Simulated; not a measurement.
# Cd4F: what a guessed cell relaxes into, part 2 of 4

Aim: relax a trial structure of Cd4F and see where it ends.

DFT PBE, scalar-relativistic, plane waves, PAW. Earlier steps stand in the parts before.

### Step 4. A loose first relaxation

File input.yaml:

```yaml
crystal:
  lattice:
    - [3.96435589, 0.0, 0.0]
    - [0.0, 3.96435589, 0.0]
    - [0.0, 0.0, 5.60644587]
  atoms:
    - { symbol: Cd, position: [0.5, 0.0, 0.25] }
    - { symbol: Cd, position: [0.0, 0.5, 0.75] }
    - { symbol: Cd, position: [0.5, 0.0, 0.75] }
    - { symbol: Cd, position: [0.0, 0.5, 0.25] }
    - { symbol: F, position: [0.0, 0.0, 0.0] }
basis:
  ecutwfc: 420
kpoints:
  mp_grid: { grid: [4, 4, 4] }
hamiltonian:
  xc: pbe
scf:
  occupations: { method: gaussian, width: 0.1 }
  lower_state_search: "off"
output:
  forces: true
  stress: true
  eigenvalues: true
relax:
  adjacent_minimum: "off"
  f_tol: 0.04
  max_steps: 70
  cell: { stress_tol: 0.4 }
```

Launch:

```bash
dft run input.yaml --threads 1 --pin off --max-ram 2048MiB --backend cpu --events-out ev --progress --plain --runs-dir out
```

The program printed:

```text
Warning: RAYON_NUM_THREADS=1 ignored (pool sized by the plan → 1); use --threads N
Engine: dft, x86_64-unknown-linux-gnu
Pseudopotentials: kind: paw
Pseudopotential: Cd, paw, valence charge 20, recommended cutoff 420 eV (normal), Cd.paw
Pseudopotential: F, paw, valence charge 7, recommended cutoff 420 eV (normal), F.paw
Functional definition: PBE
  parameter kappa = 0.804
  parameter beta = 0.06672455060314922
  exchange = pbe_x(kappa = kappa, mu = beta*pi^2/3)
  correlation = pbe_c(beta = beta)
Crystal: 5 atoms, lattice volume = 88.112 Å³
Basis set: ecut = 420 eV, 1715 PW (Γ), exchange–correlation on 54×54×80 points (8 copies of the dense FFT grid, shifted against one another)
Bands: 53, of which v1, the nominal top of the filled ones, is band 44 counted from 1 (43 counted from 0)
Symmetry: 16 space group operations
Space group: P4/mmm (ITA 123), of the structure as read, at distance tolerance 4.4e-5 Å
k-points: 18 of 64
Non-local potential: Cd, projectors of the file, l = 0: 3, l = 1: 2, l = 2: 2, l = 3: 1
Non-local potential: F, projectors of the file, l = 0: 2, l = 1: 2, l = 2: 1
PAW form: soft (Blöchl's): semilocal exchange-correlation on the pseudo side does not see the compensation charge
PAW one-centre angular grid: Cd, 590 points (default); XC on 64 Gauss nodes
PAW one-centre angular grid: F, 110 points (default); XC on 64 Gauss nodes
Initial density: superposition of atomic densities (neutral atoms: chi_scale 0, normalization atom), corrected by the library's trained network
Initial wavefunctions: pseudopotential atomic-orbital guess
Functional: x = pbe(κ = 0.804, μ = 0.2195149727645171), c = pbe(β = 0.06672455060314922)
SCF iter   1: F=—  HF=-33823.717593 eV  |F-HF|=—  |Δ(HF+E_count)|=         —  Δρ=4.46e-3  dr2=7.14e-2  ethr=1.77e-3  ⟨swp⟩=8.2  Hψ=3410  notcnv=0  defer=6
preconditioner: auto → Kerker (q_TF=auto, 2.723 Å⁻¹)  [metal: Δε(μ)=0.052 eV  Ē_g=14.454 eV  σ=0.100 eV  W_gap=0.27  n_scr=28 (ndim 8)  ℏωp=29.3 eV  f_vac=0.005  D(μ)=2.01/eV (n_scr^D=14)]
SCF iter   2: F=—  HF=-33823.710340 eV  |F-HF|=—  |Δ(HF+E_count)|=   7.25e-3  Δρ=2.77e-3  dr2=3.23e-2  ethr=8.20e-5  ⟨swp⟩=1.0  Hψ=1098  notcnv=0  defer=9
preconditioner: auto → Resta (q_TF=auto, 2.723 Å⁻¹)  ε∞=5.1  [insulator: Δε(μ)=0.263 eV  Ē_g=14.416 eV  σ=0.100 eV  W_gap=0.51  n_scr=28 (ndim 8)  ℏωp=29.3 eV  f_vac=0.005  D(μ)=2.04/eV (n_scr^D=14)  ε∞_Penn≈5.1]
SCF iter   3: F=—  HF=-33823.704373 eV  |F-HF|=—  |Δ(HF+E_count)|=   5.97e-3  Δρ=2.25e-3  dr2=4.43e-3  ethr=3.71e-5  ⟨swp⟩=2.2  Hψ=1400  notcnv=0  defer=9
SCF iter   4: F=—  HF=-33823.703466 eV  |F-HF|=—  |Δ(HF+E_count)|=   9.07e-4  Δρ=4.78e-4  dr2=3.20e-4  ethr=5.09e-6  ⟨swp⟩=2.0  Hψ=1380  notcnv=0  defer=9
SCF iter   5: F=—  HF=-33823.703417 eV  |F-HF|=—  |Δ(HF+E_count)|=   4.96e-5  Δρ=1.43e-4  dr2=2.11e-5  ethr=3.68e-7  ⟨swp⟩=3.0  Hψ=1398  notcnv=0  defer=9
SCF iter   6: F=—  HF=-33823.703549 eV  |F-HF|=—  |Δ(HF+E_count)|=   1.33e-4  Δρ=6.46e-5  dr2=2.56e-6  ethr=2.43e-8  ⟨swp⟩=2.0  Hψ=1371  notcnv=0  defer=9
SCF iter   7: F=—  HF=-33823.703549 eV  |F-HF|=—  |Δ(HF+E_count)|=   3.17e-7  Δρ=1.49e-5  dr2=2.41e-7  ethr=2.94e-9  ⟨swp⟩=2.1  Hψ=1588  notcnv=0  defer=9
SCF iter   8: F=-33823.703549 eV  HF=-33823.703549 eV  |F-HF|=3.85e-9  |Δ(HF+E_count)|=   6.10e-8  Δρ=4.01e-6  dr2=1.07e-8  ethr=1.15e-10  ⟨swp⟩=9.6  Hψ=3956  notcnv=0
SCF 1 converged in 8 iterations: F = -33823.703549 eV  dr2 = 1.07e-8
relax step   1: F+E_penalty+E_count = -33823.70354900 eV  Δ(F+E_penalty+E_count) = +0.000e0 eV  max|allowed force component| = 1.431e0 eV/Å  Δτ_max = 0.0000 Å  P = +22.362 GPa  Ω = 88.112 Å³  (8 SCF iters, dr2 threshold 1.00e-7 eV, accepted)
Crystal: 5 atoms, lattice volume = 101.043 Å³
Basis set: ecut = 420 eV, 1947 PW (Γ), exchange–correlation on 54×54×80 points (8 copies of the dense FFT grid, shifted against one another)
Initial density: handed on by an earlier stage of this run
Initial wavefunctions: those handed on with the density
iter 1 solved again at ethr=9.45e-4 eV; its pass at ethr=3.10e-3 eV (dr2=8.22e-1 eV) is discarded
SCF iter   1: F=—  HF=-33825.235362 eV  |F-HF|=—  |Δ(HF+E_count)|=         —  Δρ=2.02e-2  dr2=8.22e-1  ethr=9.45e-4  ⟨swp⟩=1.2  Hψ=4720  notcnv=0
preconditioner: auto → LDOS  [insulator: Δε(μ)=0.101 eV  Ē_g=13.633 eV  σ=0.100 eV  W_gap=0.51  n_scr=36 (ndim 8)  ℏωp=27.4 eV  f_vac=0.010  D(μ)=1.98/eV (n_scr^D=14)  ε∞_Penn≈5.0  β→1.0]
SCF iter   2: F=—  HF=-33825.022398 eV  |F-HF|=—  |Δ(HF+E_count)|=   2.13e-1  Δρ=7.31e-3  dr2=5.89e-2  ethr=9.45e-4  ⟨swp⟩=3.0  Hψ=1322  notcnv=0
SCF iter   3: F=—  HF=-33825.031078 eV  |F-HF|=—  |Δ(HF+E_count)|=   8.68e-3  Δρ=4.58e-3  dr2=3.92e-2  ethr=6.77e-5  ⟨swp⟩=2.0  Hψ=1701  notcnv=0  defer=45
SCF iter   4: F=—  HF=-33825.021438 eV  |F-HF|=—  |Δ(HF+E_count)|=   9.64e-3  Δρ=1.66e-3  dr2=3.73e-3  ethr=4.51e-5  ⟨swp⟩=2.0  Hψ=1369  notcnv=0  defer=45
SCF iter   5: F=—  HF=-33825.020684 eV  |F-HF|=—  |Δ(HF+E_count)|=   7.54e-4  Δρ=3.66e-4  dr2=2.23e-4  ethr=4.29e-6  ⟨swp⟩=2.1  Hψ=1311  notcnv=0  defer=45
SCF iter   6: F=—  HF=-33825.021064 eV  |F-HF|=—  |Δ(HF+E_count)|=   3.80e-4  Δρ=1.17e-4  dr2=1.97e-5  ethr=2.57e-7  ⟨swp⟩=2.0  Hψ=1379  notcnv=0  defer=45
SCF iter   7: F=—  HF=-33825.021061 eV  |F-HF|=—  |Δ(HF+E_count)|=   2.88e-6  Δρ=4.13e-5  dr2=1.40e-6  ethr=2.27e-8  ⟨swp⟩=2.1  Hψ=1385  notcnv=0  defer=45
SCF iter   8: F=-33825.021061 eV  HF=-33825.021061 eV  |F-HF|=3.85e-8  |Δ(HF+E_count)|=   1.33e-8  Δρ=6.74e-6  dr2=3.41e-8  ethr=5.75e-10  ⟨swp⟩=8.8  Hψ=3834  notcnv=0
the search or the solves at the SCF's close seem to have found levels that the self-consistency loop had missed (the run counts 1). By its estimate they hold under 1e-12 electrons; where the run keeps them, the occupations were computed again with them
SCF 2 converged in 8 iterations: F = -33825.021061 eV  dr2 = 3.41e-8
relax step   2: F+E_penalty+E_count = -33825.02106070 eV  Δ(F+E_penalty+E_count) = -1.318e0 eV  max|allowed force component| = 2.471e-1 eV/Å  Δτ_max = 0.0706 Å  P = +7.004 GPa  Ω = 101.043 Å³  energy of the carried Pulay correction = -1.487e-2 eV  (8 SCF iters, dr2 threshold 5.00e-7 eV, accepted)
Crystal: 5 atoms, lattice volume = 108.451 Å³
Basis set: ecut = 420 eV, 2129 PW (Γ), exchange–correlation on 54×54×80 points (8 copies of the dense FFT grid, shifted against one another)
iter 1 solved again at ethr=3.34e-4 eV; its pass at ethr=3.10e-3 eV (dr2=2.91e-1 eV) is discarded
SCF iter   1: F=—  HF=-33825.324538 eV  |F-HF|=—  |Δ(HF+E_count)|=         —  Δρ=1.16e-2  dr2=2.93e-1  ethr=3.34e-4  ⟨swp⟩=1.5  Hψ=4531  notcnv=0
preconditioner: auto → LDOS  [metal: Δε(μ)=0.038 eV  Ē_g=13.154 eV  σ=0.100 eV  W_gap=0.21  n_scr=36 (ndim 8)  ℏωp=26.4 eV  f_vac=0.024  D(μ)=2.11/eV (n_scr^D=14)  β→1.0]
SCF iter   2: F=—  HF=-33825.266292 eV  |F-HF|=—  |Δ(HF+E_count)|=   5.82e-2  Δρ=4.28e-3  dr2=3.73e-2  ethr=3.34e-4  ⟨swp⟩=2.9  Hψ=1561  notcnv=0
SCF iter   3: F=—  HF=-33825.264220 eV  |F-HF|=—  |Δ(HF+E_count)|=   2.07e-3  Δρ=3.46e-3  dr2=2.65e-2  ethr=4.29e-5  ⟨swp⟩=2.0  Hψ=1698  notcnv=0  defer=41
SCF iter   4: F=—  HF=-33825.257443 eV  |F-HF|=—  |Δ(HF+E_count)|=   6.78e-3  Δρ=4.45e-4  dr2=5.00e-4  ethr=3.05e-5  ⟨swp⟩=2.0  Hψ=1360  notcnv=0  defer=41
SCF iter   5: F=—  HF=-33825.257861 eV  |F-HF|=—  |Δ(HF+E_count)|=   4.19e-4  Δρ=1.33e-4  dr2=1.55e-5  ethr=5.75e-7  ⟨swp⟩=2.0  Hψ=1381  notcnv=0  defer=41
SCF iter   6: F=—  HF=-33825.257862 eV  |F-HF|=—  |Δ(HF+E_count)|=   8.23e-7  Δρ=3.96e-5  dr2=1.21e-6  ethr=1.78e-8  ⟨swp⟩=2.0  Hψ=1620  notcnv=0  defer=41
SCF iter   7: F=-33825.257862 eV  HF=-33825.257862 eV  |F-HF|=1.76e-7  |Δ(HF+E_count)|=   8.48e-8  Δρ=1.83e-5  dr2=2.79e-7  ethr=5.75e-10  ⟨swp⟩=9.1  Hψ=4039  notcnv=0
SCF 3 converged in 7 iterations: F = -33825.257862 eV  dr2 = 2.79e-7
relax step   3: F+E_penalty+E_count = -33825.25786190 eV  Δ(F+E_penalty+E_count) = -2.368e-1 eV  max|allowed force component| = 1.738e-1 eV/Å  Δτ_max = 0.0179 Å  P = +1.975 GPa  Ω = 108.451 Å³  energy of the carried Pulay correction = -2.251e-2 eV  (7 SCF iters, dr2 threshold 5.00e-7 eV, accepted)
[... 12 lines left out ...]
relax step   4: F+E_penalty+E_count = -33825.29958476 eV  Δ(F+E_penalty+E_count) = -4.172e-2 eV  max|allowed force component| = 1.977e-2 eV/Å  Δτ_max = 0.0269 Å  P = +0.391 GPa  Ω = 111.547 Å³  energy of the carried Pulay correction = -2.553e-2 eV  (7 SCF iters, dr2 threshold 5.00e-7 eV, accepted)
[... 11 lines left out ...]
relax step   5: F+E_penalty+E_count = -33825.30186540 eV  Δ(F+E_penalty+E_count) = -2.281e-3 eV  max|allowed force component| = 3.447e-3 eV/Å  Δτ_max = 0.0173 Å  P = +0.093 GPa  Ω = 111.932 Å³  energy of the carried Pulay correction = -2.591e-2 eV  (6 SCF iters, dr2 threshold 5.00e-7 eV, accepted)
[... 11 lines left out ...]
relax step   6: F+E_penalty+E_count = -33825.30468339 eV  Δ(F+E_penalty+E_count) = -2.818e-3 eV  max|allowed force component| = 4.373e-3 eV/Å  Δτ_max = 0.0068 Å  P = +0.014 GPa  Ω = 112.178 Å³  energy of the carried Pulay correction = -2.614e-2 eV  (6 SCF iters, dr2 threshold 5.00e-7 eV, accepted)
[... 12 lines left out ...]
relax step   7: F+E_penalty+E_count = -33825.41945120 eV  Δ(F+E_penalty+E_count) = -1.148e-1 eV  max|allowed force component| = 4.987e-3 eV/Å  Δτ_max = 0.0000 Å  P = +1.539 GPa  Ω = 112.178 Å³  stress off target by 2.48e0 GPa  SCF on the basis re-selected at this cell (its energy is not comparable with the rows above)  (7 SCF iters)
[... 13 lines left out ...]
relax step   8: F+E_penalty+E_count = -33825.44969371 eV  Δ(F+E_penalty+E_count) = -3.024e-2 eV  max|allowed force component| = 3.376e-2 eV/Å  Δτ_max = 0.0038 Å  P = +0.253 GPa  Ω = 116.677 Å³  energy of the carried Pulay correction = -5.279e-3 eV  (7 SCF iters, dr2 threshold 5.00e-7 eV, accepted)
[... 12 lines left out ...]
relax step   9: F+E_penalty+E_count = -33825.46570886 eV  Δ(F+E_penalty+E_count) = -1.602e-2 eV  max|allowed force component| = 1.262e-2 eV/Å  Δτ_max = 0.0226 Å  P = -0.173 GPa  Ω = 119.191 Å³  energy of the carried Pulay correction = -8.984e-3 eV  (7 SCF iters, dr2 threshold 5.00e-7 eV, accepted)
Basis set: ecut = 420 eV, 2291 PW (Γ), exchange–correlation on 60×60×96 points (8 copies of the dense FFT grid, shifted against one another)
iter 1 solved again at ethr=8.93e-8 eV; its pass at ethr=3.10e-3 eV (dr2=7.77e-5 eV) is discarded
SCF iter   1: F=—  HF=-33825.477099 eV  |F-HF|=—  |Δ(HF+E_count)|=         —  Δρ=5.03e-4  dr2=4.87e-5  ethr=8.93e-8  ⟨swp⟩=3.0  Hψ=5461  notcnv=0
preconditioner: auto → LDOS  [metal: Δε(μ)=0.011 eV  Ē_g=12.625 eV  σ=0.100 eV  W_gap=0.06  n_scr=36 (ndim 8)  ℏωp=25.2 eV  f_vac=0.071  D(μ)=1.34/eV (n_scr^D=2)  β→1.0]
SCF iter   2: F=—  HF=-33825.477242 eV  |F-HF|=—  |Δ(HF+E_count)|=   1.43e-4  Δρ=2.93e-4  dr2=6.05e-5  ethr=5.60e-8  ⟨swp⟩=2.0  Hψ=1449  notcnv=0
SCF iter   3: F=—  HF=-33825.477224 eV  |F-HF|=—  |Δ(HF+E_count)|=   1.82e-5  Δρ=5.11e-5  dr2=1.36e-6  ethr=5.60e-8  ⟨swp⟩=2.0  Hψ=1445  notcnv=0
SCF iter   4: F=—  HF=-33825.477226 eV  |F-HF|=—  |Δ(HF+E_count)|=   1.68e-6  Δρ=1.38e-5  dr2=1.89e-7  ethr=1.57e-9  ⟨swp⟩=2.0  Hψ=1667  notcnv=0
SCF iter   5: F=-33825.477226 eV  HF=-33825.477226 eV  |F-HF|=3.90e-9  |Δ(HF+E_count)|=   4.57e-8  Δρ=2.04e-6  dr2=1.82e-9  ethr=3.68e-12  ⟨swp⟩=3.3  Hψ=3858  notcnv=0
SCF 10 converged in 5 iterations: F = -33825.477226 eV  dr2 = 1.82e-9
relax step  10: F+E_penalty+E_count = -33825.47722582 eV  Δ(F+E_penalty+E_count) = -1.152e-2 eV  max|allowed force component| = 1.264e-2 eV/Å  Δτ_max = 0.0000 Å  P = -0.140 GPa  Ω = 119.191 Å³  stress off target by 3.66e-1 GPa  SCF on the basis re-selected at this cell (its energy is not comparable with the rows above)  (5 SCF iters)
basis re-selected at this cell: Δ(F+E_penalty+E_count) = -1.152e-2 eV, ΔP = +0.033 GPa vs the last step (what re-selecting the basis moved, of the pressure what is left beyond the Pulay correction that the steps carried, after the strain that the cell walked since its last selection, with what the two solves' SCF thresholds leave and, on support functions, any second-order correction that the steps lacked; it is no measure of the basis error at this ecutwfc). The dense FFT grid was sized anew with the basis: this SCF ran on 30×30×48 points, the steps before it on 30×30×45, so part of this shift can come from that change (see relax.cell in the input reference). This SCF's stress stands 3.66e-1 GPa from its target on what of the cell is left free (relax.cell.stress_tol is 4.00e-1 GPa) and its largest allowed force component is 1.26e-2 eV/Å (relax.f_tol is 4.00e-2 eV/Å): within both
SCF converged after 5 iterations
Free energy (F): -33825.477226 eV
Harris-Foulkes:  -33825.477226 eV  (|F-HF|=3.90e-9)
Internal energy: -33825.470505 eV  (E = F + TS)
E sigma→0 (E₀):  -33825.473866 eV
Entropy (-TS):   -0.006721 eV (-1.344 meV/atom)
Fermi energy:    10.079402 eV
--- Per-component energies (eV) ---
  E_band       = -1916.331566
  E_kinetic    = 2224.534854
  E_local      = -14259.993861  (includes V_loc(G=0)·N_el)
  E_nonlocal   = 202.251677
  E_hartree    = 6563.909011
  E_xc         = -785.658063
  E_vxc        = -987.109963  (∫ρ·V_xc dr)
  E_paw        = -16530.793178  (= ΣΔE_a)
  E_vpaw       = -2223.834620  (= ΣTr[D̂ρ^β])
  E_aug_tail   = 0.002079  (compensation charges beyond the density's cutoff)
  E_ewald      = -11239.723024
  E_smearing   = -0.006721  (= −TS)
  E_closure    = 0.000000  (closes the sum)
  Σ components = -33825.477226   (vs F -33825.477226, Δ=0.00e0)
--- Forces (eV/Å), atoms counted from 1 ---
  atom   1  Cd     0.00000000     0.00000000    -0.01263884
  atom   2  Cd     0.00000000     0.00000000     0.01263884
  atom   3  Cd     0.00000000     0.00000000     0.01263884
  atom   4  Cd     0.00000000     0.00000000    -0.01263884
  atom   5  F      0.00000000     0.00000000     0.00000000
  max |Σ_I F_I| component: 3.47e-18 eV/Å
--- Stress (GPa, compression-positive) ---
       -0.366449       0.000000       0.000000
        0.000000      -0.366449       0.000000
        0.000000       0.000000       0.312480
  P = ⅓ Tr σ = -0.1401 GPa (-1.401 kbar)
--- Band table (eV; the first three rows and the last of 18) ---
  k-point 0: bands = ["-92.6891", "-92.6882", "-92.6849", "-92.6840", "-53.7648", "-53.7648", "-53.7635", "-53.7635", "-53.7426", "-53.7368", "-53.7295", "-53.7295", "-53.7284", "-53.7284", "-53.7264", "-53.7210", "-12.6557", "0.5571", "0.6172", "0.7600", "0.8147", "0.8299", "1.0423", "1.0423", "1.0647", "1.3372", "1.4428", "1.4428", "1.6058", "1.6058", "1.8305", "1.8305", "1.9181", "1.9353", "2.0806", "2.2842", "2.2957", "3.2958", "4.6569", "5.7877", "5.7877", "7.8398", "9.0622", "12.2172", "12.2172", "12.2856", "13.8809", "13.8809", "15.0871", "15.9151", "16.3769", "17.2556", "19.2433"]
  k-point 1: bands = ["-92.6891", "-92.6882", "-92.6848", "-92.6840", "-53.7647", "-53.7647", "-53.7635", "-53.7635", "-53.7423", "-53.7365", "-53.7295", "-53.7295", "-53.7284", "-53.7284", "-53.7268", "-53.7213", "-12.6557", "0.5608", "0.6135", "0.7714", "0.7836", "0.8715", "1.0581", "1.0831", "1.0831", "1.3917", "1.3929", "1.3929", "1.6245", "1.6245", "1.8108", "1.8108", "1.9188", "1.9345", "2.0192", "2.2846", "2.2953", "3.2416", "4.8897", "5.8089", "5.8089", "6.8378", "10.4788", "12.2038", "12.2038", "12.4042", "13.8258", "13.8258", "14.0868", "15.3324", "16.4771", "17.4472", "18.9877"]
  k-point 2: bands = ["-92.6891", "-92.6883", "-92.6848", "-92.6840", "-53.7647", "-53.7647", "-53.7635", "-53.7635", "-53.7420", "-53.7362", "-53.7295", "-53.7295", "-53.7284", "-53.7284", "-53.7271", "-53.7216", "-12.6556", "0.5650", "0.6093", "0.7519", "0.8083", "0.8878", "1.0529", "1.1435", "1.1435", "1.3241", "1.3241", "1.4595", "1.6468", "1.6468", "1.7868", "1.7868", "1.9196", "1.9334", "1.9447", "2.2850", "2.2949", "3.1911", "5.2942", "5.8300", "5.8300", "6.0599", "12.1894", "12.1894", "12.3171", "12.5967", "13.2270", "13.4983", "13.7746", "13.7746", "16.5808", "18.5549", "19.0516"]
  k-point 17: bands = ["-92.6870", "-92.6870", "-92.6861", "-92.6861", "-53.7719", "-53.7707", "-53.7623", "-53.7611", "-53.7391", "-53.7391", "-53.7322", "-53.7312", "-53.7243", "-53.7243", "-53.7228", "-53.7217", "-12.6397", "0.8196", "0.8196", "0.9142", "0.9142", "0.9524", "0.9995", "1.2650", "1.3879", "1.5200", "1.5200", "1.5330", "1.5330", "1.5529", "1.5529", "1.6900", "1.7129", "1.8377", "1.8597", "1.9170", "1.9170", "5.2467", "5.2467", "5.2828", "8.1125", "8.1125", "8.8640", "9.6319", "10.0898", "10.4416", "10.4416", "10.8617", "14.9460", "14.9460", "17.3889", "17.3889", "17.5323"]
--- Relaxed structure (8 steps of the walk, 8 accepted, 2 SCFs on fresh bases) ---
  F+E_penalty+E_count = -33825.47722582 eV   max|allowed force component| = 1.264e-2 eV/Å   (the final SCF, on the basis selected at the relaxed cell)
  cell:  # Å, volume = 119.1910 Å³
    - [4.201160197080837, -4.4611021474375525e-33, 0.0]
    - [-4.4611021474375525e-33, 4.201160197080837, 0.0]
    - [0.0, 0.0, 6.7531271798027745]
  atoms:
    - { symbol: Cd, position: [0.5, -5.313564006671192e-37, 0.2771667998112604] }
    - { symbol: Cd, position: [-2.079880768325235e-35, 0.5, 0.7228332001887392] }
    - { symbol: Cd, position: [0.5, -1.2904369730486081e-36, 0.7228332001887392] }
    - { symbol: Cd, position: [-1.776248539372648e-35, 0.5, 0.2771667998112604] }
    - { symbol: F, position: [2.702326837678037e-35, -2.429057831620707e-36, 1.3614299453314708e-18] }
```

It took 40 s on 1 thread of Intel Xeon Platinum 8488C (Sapphire Rapids), shared host; peak memory 0.55 GiB.

Step by step:

```
step  E - E(step 1) (eV/cell)  largest force component (eV/Å)  pressure (GPa)  volume (Å³)
   1                   0.0000                          1.4311           22.36        88.11
   2                  -1.3175                          0.2471            7.00       101.04
   3                  -1.5543                          0.1738            1.97       108.45
   4                  -1.5960                          0.0198            0.39       111.55
   5                  -1.5983                          0.0034            0.09       111.93
   6                  -1.6011                          0.0044            0.01       112.18
   7                  -1.7159                          0.0050            1.54       112.18
   8                  -1.7461                          0.0338            0.25       116.68
   9                  -1.7622                          0.0126           -0.17       119.19
  10                  -1.7737                          0.0126           -0.14       119.19
```

Step 1 is the start. Steps 7, 10 each repeat the geometry before them on a plane-wave basis chosen anew, so the energy can jump there without any move.

|  | before | after | change |
| --- | --- | --- | --- |
| a (Å) | 3.964 | 4.201 | +6.0 % |
| b (Å) | 3.964 | 4.201 | +6.0 % |
| c (Å) | 5.606 | 6.753 | +20.5 % |
| volume (Å³/atom) | 17.62 | 23.84 | +35.3 % |
| shortest distance (Å) | 2.428 | 2.814 | +15.9 % |
| space group (0.01 Å) | P4/mmm | P4/mmm | same |


Forces and stress were held to the start's 16 operations: a distortion of lower symmetry was not tested.

(Part 2 of 4 ends here.)
